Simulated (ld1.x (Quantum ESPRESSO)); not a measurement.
# A TM potential for At, from input to tests

Task: generate the file, and judge it by its errors in other configurations, its logarithmic derivatives, its ghosts and its cutoff.

Method: ld1.x (Quantum ESPRESSO) 7.5, LDA (PW92), scalar-relativistic.

**1. Starting point**

Typed settings, in words:

```
element                 : astatine (At, Z = 85)
type                    : norm-conserving Troullier–Martins (Kleinman–Bylander form)
frozen core             : [Xe] 4f14
valence charge          : 17
reference configuration : 5d10 6s2 6p5
partial waves           : 6s (bound): rc 1.45 bohr; 6p (bound): rc 2.25 bohr; 5d (bound): rc 1.35 bohr
local potential         : the d channel
core correction         : a·sin(br)/r model core, default radius (core density twice the valence density)
```

The outer shells as boxes (Hund's rule for the drawing; the calculation is spin-unpolarised):

```
[Xe] core
4f [↑↓][↑↓][↑↓][↑↓][↑↓][↑↓][↑↓]
5d [↑↓][↑↓][↑↓][↑↓][↑↓]
6s [↑↓]
6p [↑↓][↑↓][↑ ]
```

An earlier all-electron run gives the scale for the radii.

All-electron outer shells of the reference configuration (LDA (PW92), scalar-relativistic, ld1.x):

| shell | level (eV) | outermost node (bohr) | outermost maximum (bohr) |
| --- | --- | --- | --- |
| 5s | -186.73 | 0.43 | 0.74 |
| 5p | -116.91 | 0.46 | 0.81 |
| 5d | -39.74 | 0.49 | 0.97 |
| 6s | -19.66 | 0.93 | 1.70 |
| 6p | -6.85 | 1.07 | 2.16 |

**2. Generation**

Input file At.in:

```
 &input
   title='At', zed=85., rel=1, dft='PW', iswitch=3,
   config='[Xe] 4f14 5d10 6s2 6p5',
   nld=3, rlderiv=2.45, eminld=-5.0, emaxld=5.0, deld=0.02
 /
 &inputp
   pseudotype=2, tm=.true., lloc=2,
   nlcc=.true.,
   file_pseudopw='At.UPF', file_wfcaegen='ae.wfc', file_wfcncgen='nc.wfc', file_beta='beta', file_chi='chi'
 /
3
6S  1  0   2.00   0.00  1.45  1.45  0.0
6P  2  1   5.00   0.00  2.25  2.25  0.0
5D  3  2  10.00   0.00  1.35  1.35  0.0
 &test
   configts(1)='5d10 6s2 6p5'
 /
```

Run with:

```bash
ld1.x < At.in > At.out
```

The output, At.out (without the banner and most projector matrices):

```text
     Program LD1 v.7.5
     --------------------------- All-electron run ----------------------------

     At
     scalar relativistic calculation

     atomic number is 85.00
     dft =PW   lsd =0 sic =0 latt =0  beta=0.20 tr2=1.0E-14
     Exchange-correlation= PW
                           (   1   4   0   0   0   0   0)
     mesh =1285 r(mesh) = 100.21809 a.u. xmin = -7.00 dx = 0.01250
     1 Ry =  13.60569312 eV, c = 137.03599908

     n l     nl                  e(Ry)          e(Ha)          e(eV)
     1 0     1S 1( 2.00)     -7046.3829     -3523.1915    -95870.9237
     2 0     2S 1( 2.00)     -1277.5250      -638.7625    -17381.6137
     2 1     2P 1( 6.00)     -1086.5981      -543.2990    -14783.9199
     3 0     3S 1( 2.00)      -311.6746      -155.8373     -4240.5490
     3 1     3P 1( 6.00)      -257.5344      -128.7672     -3503.9338
     4 0     4S 1( 2.00)       -73.3480       -36.6740      -997.9500
     4 1     4P 1( 6.00)       -55.6197       -27.8098      -756.7445
     3 2     3D 1(10.00)      -204.8518      -102.4259     -2787.1503
     5 0     5S 1( 2.00)       -13.7245        -6.8622      -186.7312
     5 1     5P 1( 6.00)        -8.5925        -4.2962      -116.9068
     4 2     4D 1(10.00)       -35.9051       -17.9525      -488.5137
     4 3     4F 1(14.00)       -14.3210        -7.1605      -194.8466
     5 2     5D 1(10.00)        -2.9207        -1.4604       -39.7384
     6 0     6S 1( 2.00)        -1.4451        -0.7226       -19.6623
     6 1     6P 1( 5.00)        -0.5034        -0.2517        -6.8486

     final scf error:  3.9E-15 reached in  28 iterations

     Etot =  -45711.908467 Ry,  -22855.954233 Ha, -621942.198667 eV

     Ekin =   52245.821444 Ry,   26122.910722 Ha,  710840.613525 eV
     Encl = -114594.865509 Ry,  -57297.432754 Ha,-1559142.573583 eV
     Eh   =   17435.594585 Ry,    8717.797293 Ha,  237223.349341 eV
     Exc  =    -798.458987 Ry,    -399.229494 Ha,  -10863.587951 eV

     normalization and overlap integrals

     s(1S/1S) =  1.000000  <r> =   0.0153  <r2> =    0.0003  r(max) =   0.0093
     s(2S/2S) =  1.000000  <r> =   0.0643  <r2> =    0.0049  r(max) =   0.0541
     s(2P/2P) =  1.000000  <r> =   0.0588  <r2> =    0.0042  r(max) =   0.0454
     s(3S/3S) =  1.000000  <r> =   0.1660  <r2> =    0.0315  r(max) =   0.1526
     s(3P/3P) =  1.000000  <r> =   0.1686  <r2> =    0.0330  r(max) =   0.1545
     s(4S/4S) =  1.000000  <r> =   0.3634  <r2> =    0.1490  r(max) =   0.3438
     s(4P/4P) =  1.000000  <r> =   0.3887  <r2> =    0.1716  r(max) =   0.3660
     s(3D/3D) =  1.000000  <r> =   0.1529  <r2> =    0.0273  r(max) =   0.1249
     s(5S/5S) =  1.000000  <r> =   0.7878  <r2> =    0.6946  r(max) =   0.7370
     s(5P/5P) =  1.000000  <r> =   0.8947  <r2> =    0.9009  r(max) =   0.8145
     s(4D/4D) =  1.000000  <r> =   0.4066  <r2> =    0.1906  r(max) =   0.3706
     s(4F/4F) =  1.000000  <r> =   0.4178  <r2> =    0.2072  r(max) =   0.3270
     s(5D/5D) =  1.000000  <r> =   1.1235  <r2> =    1.4504  r(max) =   0.9703
     s(6S/6S) =  1.000000  <r> =   1.9471  <r2> =    4.2757  r(max) =   1.7029
     s(6P/6P) =  1.000000  <r> =   2.6289  <r2> =    7.9510  r(max) =   2.1594

     ------------------------ End of All-electron run ------------------------

     --------------------- Generating NC pseudopotential ---------------------

      Generating local pot.: lloc=2, matching radius rcloc =   1.3500

      Computing core charge for nlcc:

       r > 0.78 : true rho core
       r < 0.78 : rho core = a sin(br)/r    a=  38.93  b=   3.12

      Integrated core pseudo-charge :  15.77

      Wfc   6S  rcut= 1.466  Using Troullier-Martins method

      Wfc   6P  rcut= 2.242  Using Troullier-Martins method

     ------------------- End of pseudopotential generation -------------------

     [... the all-electron block is printed once more ...]


     Computing logarithmic derivative in   2.46236
     Computing logarithmic derivative in   2.46236
     Computing the partial wave expansion
     R is outside the sphere for l=    0 j= 0.00
     R is outside the sphere for l=    1 j= 0.00
       no projector for channel:   2

     ---------------------- Testing the pseudopotential ----------------------

     At
     scalar relativistic calculation

     atomic number is 85.00   valence charge is 17.00
     dft =PW   lsd =0 sic =0 latt =0  beta=0.20 tr2=1.0E-14
     mesh =1285 r(mesh) = 100.21809 xmin = -7.00 dx = 0.01250

     n l     nl             e AE (Ry)        e PS (Ry)    De AE-PS (Ry)
     3 2     5D   1(10.00)       -2.92072       -2.92075        0.00003
     1 0     6S   1( 2.00)       -1.44515       -1.44515       -0.00000
     2 1     6P   1( 5.00)       -0.50336       -0.50336        0.00000

     eps = 8.8E-16  iter = 22

     Etot =  -45711.908467 Ry,  -22855.954233 Ha, -621942.198667 eV
     Etotps =  -229.496916 Ry,    -114.748458 Ha,   -3122.464609 eV

     Ekin =      96.500076 Ry,      48.250038 Ha,    1312.950424 eV
     Encl =    -431.506710 Ry,    -215.753355 Ha,   -5870.947881 eV
     Ehrt =     161.903817 Ry,      80.951908 Ha,    2202.813646 eV
     Ecxc =     -63.378819 Ry,     -31.689410 Ha,    -862.312762 eV
     (Ecc =     -36.570864 Ry,     -18.285432 Ha,    -497.571956 eV)
     Epseu=       6.984721 Ry,       3.492360 Ha,      95.031965 eV

     ---------------------- End of pseudopotential test ----------------------
```

Run time: 2.9 s. Hardware: 1 thread of Neoverse-V1, shared host. (Generation and the later configuration tests together.)

All-electron and pseudo partial waves u(r) = r·R(r), from the program's wave files:

| r (bohr) | 6p AE | 6p PS | 6s AE | 6s PS |
| --- | --- | --- | --- | --- |
| 0.113 | -0.1483 | 0.0023 | -0.2034 | 0.0635 |
| 0.225 | 0.1111 | 0.0093 | 0.1863 | 0.1209 |
| 0.338 | 0.1971 | 0.0213 | 0.2259 | 0.1687 |
| 0.450 | -0.0114 | 0.0385 | -0.1329 | 0.2038 |
| 0.563 | -0.2294 | 0.0618 | -0.3986 | 0.2287 |
| 0.675 | -0.3302 | 0.0913 | -0.4318 | 0.2490 |
| 0.788 | -0.3129 | 0.1284 | -0.2892 | 0.2741 |
| 0.900 | -0.2160 | 0.1728 | -0.0635 | 0.3133 |
| 1.013 | -0.0773 | 0.2254 | 0.1796 | 0.3773 |
| 1.125 | 0.0716 | 0.2846 | 0.3959 | 0.4701 |
| 1.238 | 0.2151 | 0.3501 | 0.5713 | 0.5863 |
| 1.350 | 0.3410 | 0.4178 | 0.6985 | 0.6993 |
| 1.463 | 0.4475 | 0.4855 | 0.7830 | 0.7830 |
| 1.575 | 0.5319 | 0.5478 | 0.8295 | 0.8295 |
| 1.688 | 0.5968 | 0.6019 | 0.8463 | 0.8463 |
| 1.800 | 0.6431 | 0.6442 | 0.8398 | 0.8398 |
| 1.913 | 0.6742 | 0.6743 | 0.8162 | 0.8162 |
| 2.025 | 0.6919 | 0.6919 | 0.7809 | 0.7809 |
| 2.138 | 0.6988 | 0.6988 | 0.7374 | 0.7374 |
| 2.250 | 0.6968 | 0.6968 | 0.6896 | 0.6896 |
| 2.363 | 0.6877 | 0.6877 | 0.6391 | 0.6391 |
| 2.475 | 0.6733 | 0.6733 | 0.5887 | 0.5887 |
| 2.588 | 0.6545 | 0.6545 | 0.5388 | 0.5388 |
| 2.700 | 0.6328 | 0.6328 | 0.4911 | 0.4911 |
| 2.813 | 0.6086 | 0.6086 | 0.4454 | 0.4454 |
| 2.925 | 0.5831 | 0.5831 | 0.4028 | 0.4028 |

(Continued in part 2 of 2.)
